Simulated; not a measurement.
**PtSeS (1T monolayer (Janus) type, one sheet): maximally localised Wannier functions**

Where do the localised orbitals of PtSeS (1T monolayer (Janus) type, one sheet) sit, how far are they spread, and how do the settings change that? The runs, in order: PBE, anion s p, 6×6×1; PBE, anion s p, 12×12×1; PBE, anion p, 6×6×1; PBE, metal d and anion p, 6×6×1; PBE, metal d and anion p, disentangled, 6×6×1; PBE, metal d, 6×6×1; r2SCAN, anion s p, 6×6×1; r2SCAN, metal d, 6×6×1; r2SCAN, anion p, 6×6×1; PBE with spin-orbit coupling, anion s p, 6×6×1; PBE with spin-orbit coupling, metal d and anion p, 6×6×1; PBE with spin-orbit coupling, metal d, 6×6×1 (level, trial orbitals, Wannier mesh).

Program: an electronic-structure code. Level of theory: plane waves, PAW. These are calculated values, not measurements.

1 further run of the same task is left out (it didn't finish).

## 1. The starting structure

It takes space group P3m1 (No. 156, trigonal). The conventional cell has a = 3.620 Å, b = 3.620 Å, c = 29.874 Å, α = 90.00°, β = 90.00°, γ = 120.00°. Around Pt (site symmetry 3m) lie 3 S at 2.42 Å and 3 Se at 2.48 Å. S (site symmetry 3m) has 3 Pt at 2.42 Å as nearest neighbours. Around Se (site symmetry 3m) lie 3 Pt at 2.48 Å.

Coordinates:

```
Pt S Se
1.0
     3.61956    0.00000    0.00000
    -1.80978    3.13463    0.00000
     0.00000    0.00000   29.87351
Pt S Se
1 1 1
Direct
  0.00000 0.00000 0.30266
  0.33333 0.66667 0.34345
  0.66667 0.33333 0.25770
```

The cell was relaxed beforehand with r2SCAN; those runs aren't shown. The cell holds one sheet and vacuum, and is periodic in the plane alone; ε, where given, is a mean over the whole height of the cell, so ε₂ and ε₁ − 1 scale inversely with that height and aren't the sheet's own values. Spin-orbit coupling, which matters for Pt, is in the runs so named alone.

## 2. PBE, anion s p, 6×6×1

input.yaml reads:

```yaml
crystal:
  lattice:
    - [3.61956372, 0.0, 0.0]
    - [-1.80978186, 3.1346341321, 0.0]
    - [0.0, 0.0, 29.8735123864]
  atoms:
    - { symbol: Pt, position: [0.0, 0.0, 0.3026626539] }
    - { symbol: S, position: [0.3333333333, 0.6666666667, 0.343450373] }
    - { symbol: Se, position: [0.6666666667, 0.3333333333, 0.2576976684] }
  periodic: [true, true, false]
kpoints:
  mp_grid: { grid: [6, 6, 1] }
  band_path:
    path:
      - [0, 0, 0]
      - [0.5, 0, 0]
      - [0.3333333333333, 0.3333333333333, 0]
      - [0, 0, 0]
    npoints: 10
hamiltonian:
  xc: pbe
scf:
  occupations: { method: fixed }
  n_extra_bands: 6
output:
  forces: false
  stress: false
  eigenvalues: true
  wannier:
    kmesh: [6, 6, 1]
    projections: [{ species: S, l: s, shell: 3 }, { species: S, l: p, shell: 3 }]
    minimise: true
    write_hr: true
    conv_tol: 1.0e-08
    max_iter: 3000
  write_density: true
  write_potential: true
  elf: true
  volumetric_format: npy
```

Standard output:

```text
scf.n_extra_bands = 6 over 20 filled bands (N_el = 40.0): the run solves 26 bands
Engine: dft, x86_64-unknown-linux-gnu
Pseudopotentials: kind: paw
Pseudopotential: Pt, paw, valence charge 18, recommended cutoff 420 eV (normal), Pt.paw
Pseudopotential: S, paw, valence charge 6, recommended cutoff 420 eV (normal), S.paw
Pseudopotential: Se, paw, valence charge 16, recommended cutoff 420 eV (normal), Se.paw
Functional definition: PBE
  parameter kappa = 0.804
  parameter beta = 0.06672455060314922
  exchange = pbe_x(kappa = kappa, mu = beta*pi^2/3)
  correlation = pbe_c(beta = beta)
Crystal: 3 atoms, lattice volume = 338.945 Å³
Basis set: ecut = 420 eV, 6567 PW (Γ)
Bands: 26, of which v1, the nominal top of the filled ones, is band 20 counted from 1 (19 counted from 0)
Symmetry: 6 space group operations
Space group: P3m1 (ITA 156), of the structure as read, at distance tolerance 7.0e-5 Å
k-points: 7 of 36 (time reversal used)
Non-local potential: Pt, projectors of the file, l = 0: 3, l = 1: 2, l = 2: 2, l = 3: 1
Non-local potential: S, projectors of the file, l = 0: 2, l = 1: 2, l = 2: 2
Non-local potential: Se, projectors of the file, l = 0: 2, l = 1: 2, l = 2: 3, l = 3: 1
PAW form: soft (Blöchl's): semilocal exchange-correlation on the pseudo side does not see the compensation charge
PAW one-centre angular grid: Pt, 590 points (default); XC on 64 Gauss nodes
PAW one-centre angular grid: S, 110 points (default); XC on 64 Gauss nodes
PAW one-centre angular grid: Se, 590 points (default); XC on 64 Gauss nodes
Initial density: superposition of atomic densities (neutral atoms: chi_scale 0, normalization atom), corrected by the library's trained network
Initial wavefunctions: pseudopotential atomic-orbital guess
Functional: x = pbe(κ = 0.804, μ = 0.2195149727645171), c = pbe(β = 0.06672455060314922)
SCF iter   1: F=—  HF=-18895.240402 eV  |F-HF|=—  |Δ(HF+E_count)|=         —  Δρ=1.24e-3  dr2=3.85e-3  ethr=1.77e-3  ⟨swp⟩=7.4  Hψ=971  notcnv=0  defer=27
preconditioner: auto → Resta (q_TF=auto, 1.911 Å⁻¹)  ε∞=1.9  [insulator: Δε(μ)=1.737 eV  Ē_g=10.194 eV  n_scr=18 (ndim 8)  ℏωp=9.5 eV  f_vac=0.791  ε∞_Penn≈1.9  vacuum switching on, ρ_ref=7.5e-3 e/Å³]
SCF iter   2: F=—  HF=-18895.242185 eV  |F-HF|=—  |Δ(HF+E_count)|=   1.78e-3  Δρ=6.76e-4  dr2=4.33e-3  ethr=9.64e-6  ⟨swp⟩=4.1  Hψ=529  notcnv=0  defer=28
SCF iter   3: F=—  HF=-18895.242798 eV  |F-HF|=—  |Δ(HF+E_count)|=   6.13e-4  Δρ=6.01e-4  dr2=8.73e-3  ethr=9.64e-6  ⟨swp⟩=3.9  Hψ=269  notcnv=0  defer=28
SCF iter   4: F=—  HF=-18895.242203 eV  |F-HF|=—  |Δ(HF+E_count)|=   5.94e-4  Δρ=3.17e-4  dr2=2.21e-4  ethr=9.64e-6  ⟨swp⟩=3.0  Hψ=245  notcnv=0  defer=28
SCF iter   5: F=—  HF=-18895.242166 eV  |F-HF|=—  |Δ(HF+E_count)|=   3.67e-5  Δρ=7.69e-5  dr2=1.43e-5  ethr=5.53e-7  ⟨swp⟩=3.3  Hψ=311  notcnv=0  defer=28
SCF iter   6: F=—  HF=-18895.242360 eV  |F-HF|=—  |Δ(HF+E_count)|=   1.93e-4  Δρ=3.55e-5  dr2=2.24e-6  ethr=3.59e-8  ⟨swp⟩=2.9  Hψ=331  notcnv=0  defer=28
SCF iter   7: F=—  HF=-18895.242363 eV  |F-HF|=—  |Δ(HF+E_count)|=   3.09e-6  Δρ=1.21e-5  dr2=3.07e-7  ethr=5.61e-9  ⟨swp⟩=2.9  Hψ=361  notcnv=0  defer=28
SCF iter   8: F=-18895.242363 eV  HF=-18895.242363 eV  |F-HF|=3.29e-9  |Δ(HF+E_count)|=   1.37e-7  Δρ=2.43e-6  dr2=1.53e-8  ethr=2.50e-10  ⟨swp⟩=21.7  Hψ=1190  notcnv=0
SCF 1 converged in 8 iterations: F = -18895.242363 eV  dr2 = 1.53e-8
NSCF: frozen V_eff on 31 k-points, pencils in batches of 32, up to order 116
NSCF: frozen V_eff on 10 k-points, pencils in batches of 32, up to order 104
the Wannier pass solved 10 of the 36 points of its mesh, and has the states at the others by symmetry: states obtained by the crystal's operations at points that were solved too leave a residual of 1.57e-13 eV (read by the count's bands and the next), within 8.33e-6 eV
WARN: The output density's exchange-correlation potential varies sharply where the density is thin. Do not read a vacuum level from v_tot or v_xc, or from such a field of the output density. On a cell that repeats whose density bears no net charge and no dipole along the vacuum's axis use v_es (v_loc + v_h of the components); under efield.dipole_correction with no amplitude use v_es + v_field, which holds any external_charges[].barrier, or the levels of the report's work_function block, which leave it out; under a non-zero efield.amplitude the vacuum is tilted and has no level; on a cell that repeats and bears such a dipole with no correction it is tilted too, and efield.dipole_correction with no amplitude gives each side of its ramp a level where efield: is served; in a cell that repeats whose density bears a net charge (total_charge, or a fill off its count) it is curved and has none; of a slab under crystal.periodic whose density bears no net charge use v_es, which has a level on each side, short of where the two are joined; of another it falls or rises all the way out and has none; of a slab beside external_charges read slab_vacuum_level instead, which it has where they leave it neutral. The grid or the basis barely resolves most such structure, and the values can differ between equally converged runs; as a rule a tighter scf.convergence.dr2_threshold does not remove it. Where the density itself ripples (under the LDA too) a higher basis.ecutwfc lessens it. The files hold the spikes' plane waves up to the density's cutoff. Files: v_tot_of_output_density and the like, and their columns of v_z.tsv (output.write_potential); v_xc_of_output_density and the like, and their columns of v_comp_z.tsv (output.write_potential_components). Measured: with its Gaussian average of σ = 0.25 Å subtracted twice, the exchange-correlation potential is over 0.1 eV at 2868 of the grid points where the equally averaged density (valence and model cores) is under 1e-3 e/Å³, and 0.999 eV at the most among them, at an averaged density of 2.4e-4 e/Å³. The input density's (outcome.potential() and, of a run that writes arrays, v_tot and v_xc) is over 0.1 eV, so measured, at 2928 points of its own thin density, 0.998 eV at the most. See output.write_potential in the manual, Limitations
SCF converged after 8 iterations
Free energy (F): -18895.242363 eV
Harris-Foulkes:  -18895.242363 eV  (|F-HF|=3.29e-9)
Internal energy: -18895.242363 eV  (E = F + TS)
E sigma→0 (E₀):  -18895.242363 eV
Fermi energy:    -5.996992 eV
--- Per-component energies (eV) ---
  E_band       = -1330.833026
  E_kinetic    = 861.712834
  E_local      = -84815.946265  (includes V_loc(G=0)·N_el)
  E_nonlocal   = -367.998388
  E_hartree    = 41777.273239
  E_xc         = -462.815390
  E_vxc        = -488.057910  (∫ρ·V_xc dr)
  E_paw        = -11965.664427  (= ΣΔE_a)
  E_vpaw       = -75.084569  (= ΣTr[D̂ρ^β])
  E_aug_tail   = -0.000392  (compensation charges beyond the density's cutoff)
  E_ewald      = 36078.196427
  E_smearing   = -0.000000  (= −TS)
  E_closure    = 0.000000  (closes the sum)
  Σ components = -18895.242363   (vs F -18895.242363, Δ=0.00e0)
--- Band table (eV; the first three rows and the last of 7) ---
  k-point 0: bands = ["-104.4996", "-58.7230", "-58.7230", "-58.6568", "-53.3653", "-53.3653", "-53.3284", "-53.3284", "-53.3139", "-20.1017", "-18.0467", "-11.3379", "-11.3379", "-11.2081", "-8.8911", "-8.8911", "-7.1867", "-6.5891", "-6.0970", "-6.0970", "-2.8649", "-2.8649", "-1.1976 (-1.1979°)", "-0.3606", "-0.1805", "0.1629"]
  k-point 1: bands = ["-104.4996", "-58.7270", "-58.7241", "-58.6564", "-53.3654", "-53.3651", "-53.3284", "-53.3283", "-53.3138", "-19.7867", "-18.0811", "-11.3648", "-11.1551", "-10.8850", "-9.4187", "-9.0802", "-7.8709", "-6.4107", "-6.1033", "-5.9970", "-4.1449", "-3.2027", "-0.5565 (-0.5577°)", "0.2091", "0.4787", "0.6808"]
  k-point 2: bands = ["-104.4994", "-58.7348", "-58.7262", "-58.6556", "-53.3654", "-53.3648", "-53.3286", "-53.3281", "-53.3136", "-19.0408", "-18.1444", "-11.5311", "-10.8835", "-10.7004", "-9.9305", "-9.0005", "-8.2350", "-7.3137", "-6.8188", "-6.5073", "-4.0246", "-3.2571", "-0.6380 (-0.6380°)", "0.7252 (0.7242°)", "1.2075", "1.6402"]
  k-point 6: bands = ["-104.4993", "-58.7347", "-58.7337", "-58.6550", "-53.3652", "-53.3647", "-53.3287", "-53.3279", "-53.3134", "-18.4391", "-18.0721", "-11.3487", "-11.1436", "-10.9788", "-9.5919", "-9.3474", "-8.6498", "-8.1744", "-6.9739", "-6.7229", "-4.2718", "-3.7917", "0.4225", "2.4227", "2.5915", "3.1461"]
  ° read free of the cell's end (the report's vacuum.weakly_bound_levels)
Wannier search: line search 1 of at most 3000: gauge-dependent spread (as the search counts it) 2.4904615 Å², largest recent change 3.1e-1 Å² and fall left 4.2e-2 Å² against conv_tol 1.0e-8 Å², 0 stops escaped
```

Run time: 15 s. Hardware: 1 × NVIDIA H100 80GB HBM3 with 2 threads of AMD EPYC 7R13 (Zen 3), shared host; peak host memory 1.4 GiB.

wannier.win names the bands that the functions span: 11, combinations of 12-20 (counted from 1; 20 are filled). Combinations are drawn from entangled bands, so such a model needn't follow any one band.

The head of wannier.spreads.toml:

```toml
omega_i_ang2 = 15.264974047781237
omega_d_ang2 = 0.14838091678375978
omega_od_ang2 = 0.6826223472202417
omega_total_ang2 = 16.095977311785237
least_projectability = 0.5185370153512909
b_vectors_match_mmn = true
n_iter = 24
converged = true
rejected_fitted_steps = 0
```

The functions (centres in Å, on-site energies from the top of the filled bands):

| n | x | y | z | spread (Å²) | on-site (eV) | nearest atoms | distance (Å) |
| --- | --- | --- | --- | --- | --- | --- | --- |
| 1 | -0.690 | 2.488 | 9.571 | 4.220 | -5.446 | S2 | 1.05 |
| 2 | 0.000 | 2.090 | 10.443 | 3.435 | -5.174 | S2 | 0.18 |
| 3 | 0.690 | 2.488 | 9.571 | 4.220 | -5.446 | S2 | 1.05 |
| 4 | 0.000 | 1.293 | 9.571 | 4.220 | -5.446 | S2 | 1.05 |

The largest hoppings ⟨m, 0|H|n, R⟩, one of each Hermitian pair (signs follow the phases of the functions):

| m | n | R | distance (Å) | t (eV) |
| --- | --- | --- | --- | --- |
| 2 | 3 | 0 0 0 | 1.18 | -2.442 |
| 1 | 2 | 0 0 0 | 1.18 | -2.442 |
| 2 | 4 | 0 0 0 | 1.18 | 2.442 |
| 1 | 3 | 0 0 0 | 1.38 | -2.041 |
| 3 | 4 | 0 0 0 | 1.38 | 2.041 |
| 1 | 4 | 0 0 0 | 1.38 | 2.041 |
| 1 | 4 | 0 1 0 | 2.24 | 0.485 |
| 3 | 4 | 1 1 0 | 2.24 | 0.485 |

Interpolated bands at the corners of the path, eV from the top of the filled bands:

| point | e1 | e2 | e3 | e4 |
| --- | --- | --- | --- | --- |
| Γ | -12.07 | -1.54 | -0.96 | -0.96 |
| M | -12.15 | -4.14 | -2.44 | -2.20 |
| K | -12.09 | -4.97 | -4.73 | -2.59 |
| Γ | -12.07 | -1.54 | -0.96 | -0.96 |

Along the path each interpolated band stays within 0.01, 0.65, 0.70, 0.63 eV of the nearest computed level, from the lowest band up.

Density in a lattice plane of the grid's cell (edges 3.62 and 29.87 Å, at 0.000 of the third edge), which holds Pt.

Values in e/Å³, 12 rows by 6 columns:
```
0.00 0.00 0.00 0.00 0.00 0.00
0.00 0.00 0.00 0.00 0.00 0.00
0.00 0.00 0.00 0.00 0.00 0.00
0.00 0.00 0.00 0.00 0.00 0.00
0.00 0.00 0.00 0.00 0.00 0.00
0.00 0.00 0.00 0.00 0.00 0.00
0.00 0.00 0.00 0.00 0.00 0.00
1.27 0.55 0.34 0.36 0.34 0.55
0.12 0.14 0.25 0.37 0.26 0.14
0.00 0.00 0.00 0.00 0.00 0.00
0.00 0.00 0.00 0.00 0.00 0.00
0.00 0.00 0.00 0.00 0.00 0.00
```
Columns run along the first of these edges and rows up along the second, over one cell in 6 and 12 even steps from the bottom left corner. Atoms in the plane (fractional): Pt at (0.00, 0.30).

ELF in the same plane.

Ten even steps from '0' (0.00) to '9' (0.68):
```
000000
000000
000000
000000
000000
000000
000000
000000
000000
000000
000000
001310
338983
993239
238983
002420
000000
000000
000000
000000
```
Columns run along the first of these edges and rows up along the second, over one cell in 6 and 20 even steps from the bottom left corner. Atoms in the plane (fractional): Pt at (0.00, 0.30).

Both are smooth fields of the valence electrons: close to the nuclei they are not physical.

The highest ELF values outside the cores: 0.96 beside S, off the lines to its neighbours, 0.9 Å from S; 0.90 beside Se, off the lines to its neighbours, 0.9 Å from Se; 0.88 on the S–Pt line, 0.8 Å from S.

## 3. PBE, anion s p, 12×12×1

input.yaml: that of step 2 with these lines changed.

```diff
@@ -29,3 +29,3 @@
   wannier:
-    kmesh: [6, 6, 1]
+    kmesh: [12, 12, 1]
     projections: [{ species: S, l: s, shell: 3 }, { species: S, l: p, shell: 3 }]
@@ -35,5 +35 @@
     max_iter: 3000
-  write_density: true
-  write_potential: true
-  elf: true
-  volumetric_format: npy
```

Standard output (excerpt; [...] marks lines left out):

```text
scf.n_extra_bands = 6 over 20 filled bands (N_el = 40.0): the run solves 26 bands
[...]
Pseudopotentials: kind: paw
Pseudopotential: Pt, paw, valence charge 18, recommended cutoff 420 eV (normal), Pt.paw
Pseudopotential: S, paw, valence charge 6, recommended cutoff 420 eV (normal), S.paw
Pseudopotential: Se, paw, valence charge 16, recommended cutoff 420 eV (normal), Se.paw
Functional definition: PBE
[...]
SCF converged after 8 iterations
Free energy (F): -18895.242363 eV
[...]
E sigma→0 (E₀):  -18895.242363 eV
Fermi energy:    -5.996992 eV
[...]
--- Band table (eV; the first three rows and the last of 7) ---
[...]
  ° read free of the cell's end (the report's vacuum.weakly_bound_levels)
Wannier search: line search 1 of at most 3000: gauge-dependent spread (as the search counts it) 2.8391006 Å², largest recent change 4.8e-1 Å² and fall left 3.4e-2 Å² against conv_tol 1.0e-8 Å², 0 stops escaped
```

Run time: 19 s. Hardware: 1 × NVIDIA H100 80GB HBM3 with 2 threads of AMD EPYC 7R13 (Zen 3), shared host; peak host memory 1.4 GiB.

wannier.win names the bands that the functions span: 11, combinations of 12-20 (counted from 1; 20 are filled). Combinations are drawn from entangled bands, so such a model needn't follow any one band.

The head of wannier.spreads.toml:

```toml
omega_i_ang2 = 22.320069578367395
omega_d_ang2 = 0.16904636939802556
omega_od_ang2 = 0.7054623280453397
omega_total_ang2 = 23.19457827581076
least_projectability = 0.5172471630604091
b_vectors_match_mmn = true
n_iter = 23
converged = true
rejected_fitted_steps = 0
```

The functions (centres in Å, on-site energies from the top of the filled bands):

| n | x | y | z | spread (Å²) | on-site (eV) | nearest atoms | distance (Å) |
| --- | --- | --- | --- | --- | --- | --- | --- |
| 1 | -0.728 | 2.510 | 9.571 | 6.054 | -5.376 | S2 | 1.09 |
| 2 | 0.000 | 2.090 | 10.422 | 5.032 | -5.451 | S2 | 0.16 |
| 3 | 0.728 | 2.510 | 9.571 | 6.054 | -5.376 | S2 | 1.09 |
| 4 | 0.000 | 1.249 | 9.571 | 6.054 | -5.376 | S2 | 1.09 |

Along the path each interpolated band stays within 0.00, 0.67, 0.70, 0.62 eV of the nearest computed level, from the lowest band up.

(Continued in part 2 of 4.)
